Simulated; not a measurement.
# BiRu (zincblende): from the first guess to the electronic structure, part 2 of 2

What volume does BiRu (zincblende) take, and is it a metal or an insulator at this level? The pressure is brought towards zero step by step, and the electronic structure follows. This structure was made by substitution into a known type, so it needn't be the compound's stable form.

DFT r²SCAN, scalar-relativistic, plane waves, PAW (the target; the first runs use scalar-relativistic PBE). The steps go on from the part before.

**10. The electronic structure**

input.yaml reads:

```yaml
crystal:
  lattice:
    - [0.0, 3.0230893931, 3.0230893931]
    - [3.0230893931, 0.0, 3.0230893931]
    - [3.0230893931, 3.0230893931, 0.0]
  atoms:
    - { symbol: Ru, position: [0.0, 0.0, 0.0] }
    - { symbol: Bi, position: [0.25, 0.25, 0.25] }
basis:
  ecutwfc: 500
  ecutrho_ratio: 4
kpoints:
  mp_grid: { grid: [10, 10, 10] }
  band_path:
    path:
      - [[0.0, 0.0, 0.0], [-0.5, -0.5, 0.0], [-0.375, -0.375, 0.25]]
      - [[-0.375, 0.0, 0.375], [0.0, 0.0, 0.0], [0.0, 0.0, 0.5], [-0.5, -0.25, 0.25], [-0.5, -0.5, 0.0]]
    npoints: 14
hamiltonian:
  xc: r2scan
scf:
  occupations: { method: gaussian, width: 0.05 }
  n_extra_bands: 13
output:
  forces: true
  stress: true
  eigenvalues: true
  populations: true
  dos: { projected: true, de: 0.02, nscf_kmesh: { grid: [15, 15, 15] } }
  bader: true
  write_density: true
  write_potential: true
  elf: true
  volumetric_format: npy
```

Run with:

```bash
$ dft run input.yaml --threads 2 --pin off --max-ram 2662MiB --backend cpu --events-out ev --progress --plain --runs-dir out
```

What it wrote:

```text
Warning: RAYON_NUM_THREADS=2 ignored (pool sized by the plan → 2); use --threads N
scf.n_extra_bands = 13 over 16 filled bands (N_el = 31.0): the run solves 29 bands
Engine: dft, aarch64-unknown-linux-gnu
Pseudopotentials: kind: paw
Pseudopotential: Ru, paw, valence charge 16, recommended cutoff 500 eV (meta_gga), Ru.paw
Pseudopotential: Bi, paw, valence charge 15, recommended cutoff 500 eV (meta_gga), Bi.paw
Functional definition: r2SCAN
  parameter k0 = 0.174
  parameter k1 = 0.065
  parameter a1 = 4.9479
  exchange = r2scan_x(k0 = k0, k1 = k1, a1 = a1)
  correlation = r2scan_c
Crystal: 2 atoms, lattice volume = 55.256 Å³
Basis set: ecut = 500 eV, 1411 PW (Γ), exchange–correlation on 128×128×128 points (64 copies of the dense FFT grid, shifted against one another)
Bands: 29, of which v1, the nominal top of the filled ones, is band 16 counted from 1 (15 counted from 0)
Symmetry: 24 space group operations
Space group: F-43m (ITA 216), of the structure as read, at distance tolerance 3.8e-5 Å
k-points: 47 of 1000 (time reversal used)
Non-local potential: Ru, projectors of the file, l = 0: 3, l = 1: 2, l = 2: 2, l = 3: 1
Non-local potential: Bi, projectors of the file, l = 0: 2, l = 1: 2, l = 2: 2, l = 3: 2
PAW form: soft (Blöchl's): semilocal exchange-correlation on the pseudo side does not see the compensation charge
PAW frozen core: Ru, regenerated for the run's functional (the file was generated under x = pbe(κ = 0.804, μ = 0.2195149727645171), c = pbe(β = 0.06672455060314922))
PAW frozen core: Bi, regenerated for the run's functional (the file was generated under x = pbe(κ = 0.804, μ = 0.2195149727645171), c = pbe(β = 0.06672455060314922))
PAW one-centre angular grid: Ru, 590 points (default); XC on 160 Gauss nodes
PAW one-centre angular grid: Bi, 590 points (default); XC on 160 Gauss nodes
Initial density: superposition of atomic densities (neutral atoms: chi_scale 0, normalization atom), corrected by the library's trained network
Initial wavefunctions: pseudopotential atomic-orbital guess
Functional: x = r2scan, c = r2scan; τ floored in thin density (d = 2e-4 eV/Å³)
SCF iter   1: F=—  HF=-18299.957064 eV  |F-HF|=—  |Δ(HF+E_count)|=         —  Δρ=5.96e-3  dr2=9.30e-3  dr2_τ=1.65e-2  ethr=1.77e-3  ⟨swp⟩=6.2  Hψ=6752  notcnv=0  defer=134
preconditioner: auto → none  [insulator: Δε(μ)=0.126 eV  Ē_g=22.897 eV  σ=0.050 eV  W_gap=0.83  n_scr=14 (ndim 8)  ℏωp=24.0 eV  f_vac=0.027  D(μ)=0.77/eV (n_scr^D=0)  ε∞_Penn≈2.1]
SCF iter   2: F=—  HF=-18299.968230 eV  |F-HF|=—  |Δ(HF+E_count)|=   1.12e-2  Δρ=3.07e-3  dr2=2.03e-3  dr2_τ=2.44e-4  ethr=3.00e-5  ⟨swp⟩=2.7  Hψ=2641  notcnv=0  defer=349
SCF iter   3: F=—  HF=-18299.970327 eV  |F-HF|=—  |Δ(HF+E_count)|=   2.10e-3  Δρ=2.86e-3  dr2=7.42e-3  dr2_τ=6.01e-4  ethr=6.56e-6  ⟨swp⟩=2.0  Hψ=1911  notcnv=0  defer=349  recentre
SCF iter   4: F=—  HF=-18299.969272 eV  |F-HF|=—  |Δ(HF+E_count)|=   1.05e-3  Δρ=7.74e-4  dr2=2.78e-4  dr2_τ=2.33e-5  ethr=6.56e-6  ⟨swp⟩=2.2  Hψ=1371  notcnv=0  defer=349
SCF iter   5: F=—  HF=-18299.969310 eV  |F-HF|=—  |Δ(HF+E_count)|=   3.78e-5  Δρ=1.69e-4  dr2=5.68e-6  dr2_τ=8.31e-7  ethr=8.95e-7  ⟨swp⟩=2.2  Hψ=1318  notcnv=0  defer=349
SCF iter   6: F=—  HF=-18299.969318 eV  |F-HF|=—  |Δ(HF+E_count)|=   8.01e-6  Δρ=3.88e-5  dr2=7.40e-7  dr2_τ=1.16e-7  ethr=1.83e-8  ⟨swp⟩=2.0  Hψ=1729  notcnv=0  defer=349
SCF iter   7: F=-18299.969317 eV  HF=-18299.969317 eV  |F-HF|=5.74e-9  |Δ(HF+E_count)|=   6.77e-8  Δρ=1.04e-5  dr2=3.49e-8  dr2_τ=5.94e-9  ethr=3.23e-10  ⟨swp⟩=14.6  Hψ=11343  notcnv=0
SCF 1 converged in 7 iterations: F = -18299.969317 eV  dr2 = 3.49e-8
NSCF: frozen V_eff on 86 k-points
NSCF: frozen V_eff on 120 k-points
SCF converged after 7 iterations
Free energy (F): -18299.969317 eV
Harris-Foulkes:  -18299.969317 eV  (|F-HF|=5.74e-9)
Internal energy: -18299.968367 eV  (E = F + TS)
E sigma→0 (E₀):  -18299.968842 eV
Entropy (-TS):   -0.000950 eV (-0.475 meV/atom)
Fermi energy:    10.799243 eV
--- Per-component energies (eV) ---
  E_band       = -344.466667
  E_kinetic    = 820.300836
  E_local      = -3749.827745  (includes V_loc(G=0)·N_el)
  E_nonlocal   = 910.306915
  E_hartree    = 1297.810696
  E_xc         = -321.968243
  E_vxc        = -418.899536  (∫ρ·V_xc dr)
  E_paw        = -14172.673841  (= ΣΔE_a)
  E_vpaw       = -531.382538  (= ΣTr[D̂ρ^β])
  E_aug_tail   = -0.000196  (compensation charges beyond the density's cutoff)
  E_vtau       = 29.406223  (kinetic-family band-sum trace: ∫τ·v_τ [+ j·A + Jᵃ·Aᵃ] dr)
  E_ewald      = -3084.481382
  E_core_change = 0.564592  (= ΣΔE_core)
  E_smearing   = -0.000950  (= −TS)
  E_closure    = 0.000000  (closes the sum)
  Σ components = -18299.969317   (vs F -18299.969317, Δ=0.00e0)
--- Forces (eV/Å), atoms counted from 1 ---
  atom   1  Ru     0.00000000     0.00000000    -0.00000000
  atom   2  Bi    -0.00000000     0.00000000     0.00000000
  max |Σ_I F_I| component: 6.48e-17 eV/Å
--- Stress (GPa, compression-positive) ---
        0.005211      -0.000000       0.000000
        0.000000       0.005211      -0.000000
        0.000000      -0.000000       0.005211
  P = ⅓ Tr σ = 0.0052 GPa (0.052 kbar)
--- Band table (eV; the first three rows and the last of 47) ---
  k-point 0: bands = ["-62.9025", "-32.2253", "-32.2253", "-32.2253", "-12.2558", "-12.2558", "-12.2558", "-12.2168", "-12.2168", "-1.1501", "7.9078", "7.9078", "7.9078", "9.8748", "9.8748", "14.6303", "16.2937", "16.2937", "16.2937", "18.6706", "18.6706", "18.6706", "21.0946", "22.3360", "22.3360", "22.3360", "25.3070", "25.3070", "26.0341"]
  k-point 1: bands = ["-62.9025", "-32.2257", "-32.2253", "-32.2253", "-12.2576", "-12.2561", "-12.2561", "-12.2159", "-12.2159", "-1.0728", "7.7931", "7.9439", "7.9439", "9.8573", "9.8573", "14.3023", "15.9706", "15.9987", "15.9987", "18.7921", "18.9528", "18.9528", "21.4783", "22.2079", "22.2079", "22.6674", "25.7395", "25.7395", "26.8052"]
  k-point 2: bands = ["-62.9024", "-32.2268", "-32.2253", "-32.2253", "-12.2625", "-12.2563", "-12.2563", "-12.2139", "-12.2139", "-0.8606", "7.5251", "8.0317", "8.0317", "9.8324", "9.8324", "13.0861", "15.3786", "15.3786", "15.9783", "19.1020", "19.4301", "19.4301", "21.4439", "22.1948", "22.1948", "24.5330", "26.7331", "26.7331", "28.6444"]
  k-point 46: bands = ["-62.9021", "-32.2295", "-32.2270", "-32.2257", "-12.2754", "-12.2641", "-12.2548", "-12.2120", "-12.2029", "0.1006", "7.2072", "8.0444", "9.0511", "9.9208", "9.9581", "10.2472", "10.9493", "12.0313", "18.2279", "19.2273", "20.2971", "21.3859", "25.3432", "25.9772", "26.0212", "26.8274", "27.9913", "28.1138", "28.9777"]
--- Löwdin populations: 2 sites ---
  site symbol       q [e]
     0     Ru     16.1732
     1     Bi     14.7257
  spilling = 0.003262 (of n_electrons = 31.000000)
--- Bader charges: 2 sites ---
  site symbol  charge [e]  shift [e]
     0     Ru     -0.2750     0.0009
     1     Bi      0.2750     0.0009
  estimated error of the sums over rays = 4.7e-4 e
```

Wall time 36 s (2 threads of Arm Neoverse V2, shared host); peak memory 0.52 GiB.

Read off: volume 27.628 Å³/atom, pressure 0.01 GPa, a metal on this mesh.

From the band file, the three levels under and over the Fermi level at the path's corners (eV, zero at the Fermi level):

| point | filled | empty |
| --- | --- | --- |
| Γ | -2.89 -0.92 -0.92 | 3.83 5.49 5.49 |
| X | -1.01 -0.82 -0.10 | 0.61 0.61 5.48 |
| U | -1.23 -0.88 -0.18 | 0.48 1.50 6.04 |
| K | -1.23 -0.88 -0.18 | 0.48 1.50 6.04 |
| L | -0.82 -0.82 -0.44 | 3.22 3.22 5.21 |
| W | -0.86 -0.84 -0.57 | 0.10 1.27 |

Empty levels over 7.0 eV, where the set of bands solved is no longer complete, are left out.

Bands that cross the Fermi level on the path (counted from 0), with the number of crossings: 15: 3.

States per cell in windows of 1 eV (zero at the Fermi level), total and by projection:

| from | to | total | Ru 4d | Bi 6p |
| --- | --- | --- | --- | --- |
| -7 | -6 | 0.00 | 0.00 | 0.00 |
| -6 | -5 | 0.00 | 0.00 | 0.00 |
| -5 | -4 | 0.08 | 0.02 | 0.04 |
| -4 | -3 | 1.92 | 0.60 | 1.10 |
| -3 | -2 | 3.59 | 2.06 | 1.41 |
| -2 | -1 | 1.52 | 1.25 | 0.22 |
| -1 | 0 | 3.81 | 3.49 | 0.15 |
| 0 | 1 | 1.31 | 0.80 | 0.36 |
| 1 | 2 | 1.48 | 0.67 | 0.66 |
| 2 | 3 | 1.25 | 0.44 | 0.66 |
| 3 | 4 | 0.74 | 0.22 | 0.42 |
| 4 | 5 | 0.26 | 0.07 | 0.16 |
| 5 | 6 | 0.54 | 0.03 | 0.08 |

The projection uses the shells of the potentials' files: it has no valence p orbitals on Ru, so such weight is missing from the shares.

The maps below are laid out on this run's own conventional cell (a, b, c = 6.046, 6.046, 6.046 Å).

Density in a lattice plane of the grid's cell (edges 6.05 and 6.05 Å, at 0.000 of the third edge), which holds Ru.

Values in e/Å³, 12 rows by 12 columns:
```
 6.59  3.01  0.45  0.14  0.06  0.03  0.03  0.03  0.06  0.14  0.44  3.02
 0.77  0.45  0.22  0.14  0.09  0.06  0.05  0.06  0.09  0.14  0.22  0.44
 0.14  0.14  0.14  0.15  0.14  0.14  0.14  0.14  0.14  0.15  0.14  0.14
 0.05  0.06  0.09  0.14  0.22  0.45  0.77  0.44  0.22  0.14  0.09  0.06
 0.03  0.03  0.06  0.14  0.45  3.01  6.58  3.02  0.44  0.14  0.06  0.03
 0.02  0.03  0.05  0.14  0.77  6.59 10.09  6.58  0.77  0.14  0.05  0.03
 0.03  0.03  0.06  0.14  0.44  3.02  6.59  3.01  0.45  0.14  0.06  0.03
 0.05  0.06  0.09  0.14  0.22  0.44  0.77  0.45  0.22  0.14  0.09  0.06
 0.14  0.14  0.14  0.15  0.14  0.14  0.14  0.14  0.14  0.15  0.14  0.14
 0.77  0.44  0.22  0.14  0.09  0.06  0.05  0.06  0.09  0.14  0.22  0.45
 6.58  3.02  0.44  0.14  0.06  0.03  0.03  0.03  0.06  0.14  0.45  3.01
10.09  6.58  0.77  0.14  0.05  0.03  0.02  0.03  0.05  0.14  0.77  6.59
```
Columns run along the first of these edges and rows up along the second, over one cell in 12 and 12 even steps from the bottom left corner. Atoms in the plane (fractional): Ru at (0.00, 0.00), Ru at (0.50, 0.50).

ELF in the same plane.

Ten even steps from ' ' (0.01) to '@' (0.70):
```
##%%@@##==----::..              ..::----==##@@%%
@@@@##==--------::..          ..::--------==##@@
**++==----======--::..........::--======----==++
==------==++++====--::::::::::--====++++==------
------====++++++====----------====++++++====----
::::::--====++++==------==------==++++====--::::
......::--======----==++**++==----======--::....
      ..::--------==##@@@@@@##==--------::..    
        ..::----==##@@%%##%%@@##==----::..      
        ..::----++@@@@**..**@@@@++----::..      
        ..::----==##@@%%##%%@@##==----::..      
      ..::--------==##@@@@@@##==--------::..    
......::--======----==++**++==----======--::....
::::::--====++++==------==------==++++====--::::
------====++++++====----------====++++++====----
==------==++++====--::::::::::--====++++==------
**++==----======--::..........::--======----==++
@@@@##==--------::..          ..::--------==##@@
##%%@@##==----::..              ..::----==##@@%%
..**@@@@++----::..              ..::----++@@@@**
```
Columns run along the first of these edges and rows up along the second, over one cell in 24 and 20 even steps from the bottom left corner. Atoms in the plane (fractional): Ru at (0.00, 0.00), Ru at (0.50, 0.50).

Both are smooth fields of the valence electrons: close to the nuclei they are not physical.

ELF in the plane through atom 1 (Ru) and two of its nearest Bi neighbours, 7.2 Å on a side, that atom in the middle and its first bond to the right.

Ten even steps from '0' (0.02) to '9' (0.69):
```
4443345555555421001123321
7874455655555531000011211
8896465411146542000000010
4596465312036542000000000
9985465531255542000001111
6432355555556542112334432
2111234556554433345555555
1111112333456754455655555
1100011113898984565411255
0000001114971785555202146
1100001114898984555411255
3211001123576532455555555
5421001123322111345556554
5542000012221111123444456
5552000000111100111124889
5653000000000000001126954
5553100000011000011126988
5553101122322110011224787
5543233455554321001233332
```
Atoms in the plane (Å from the middle): Bi (2.6, 0.0), Ru (3.5, -2.5), Bi (-0.9, 2.5), Ru (0.0, 0.0), Ru (-3.5, 2.5).

**11. Outcome**

This closing draws on all 2 parts. Changes of volume or cell count from the first structure of part 1.

```
                 quantity                                                                      value
              space group                                                            F-43m (No. 216)
        conventional cell  a = 6.046 Å, b = 6.046 Å, c = 6.046 Å, α = 90.00°, β = 90.00°, γ = 90.00°
                   volume                                                             27.628 Å³/atom
                 pressure                                                                   0.01 GPa
                      gap                                                               none (metal)
states at the Fermi level                                                        1.3 per eV per cell
            Bader charges                                                       Ru -0.28; Bi +0.28 e
```

**Reading.** Over the 7 runs shown the cell moved from 21.31 to 27.63 Å³/atom, a change of +29.6 %, where the pressure is zero within 0.01 GPa. r²SCAN puts the volume about 2 % below the PBE estimate, which also had a coarser mesh. There is no gap at this level of theory; the largest share of the states at the Fermi level is Ru 4d (74 % of the projected weight). The Bader partition leaves Bi most positive, at +0.28 e. Spin–orbit coupling is left out, though the cell holds Bi; in elements this heavy it can shift levels and gaps by tenths of an eV.
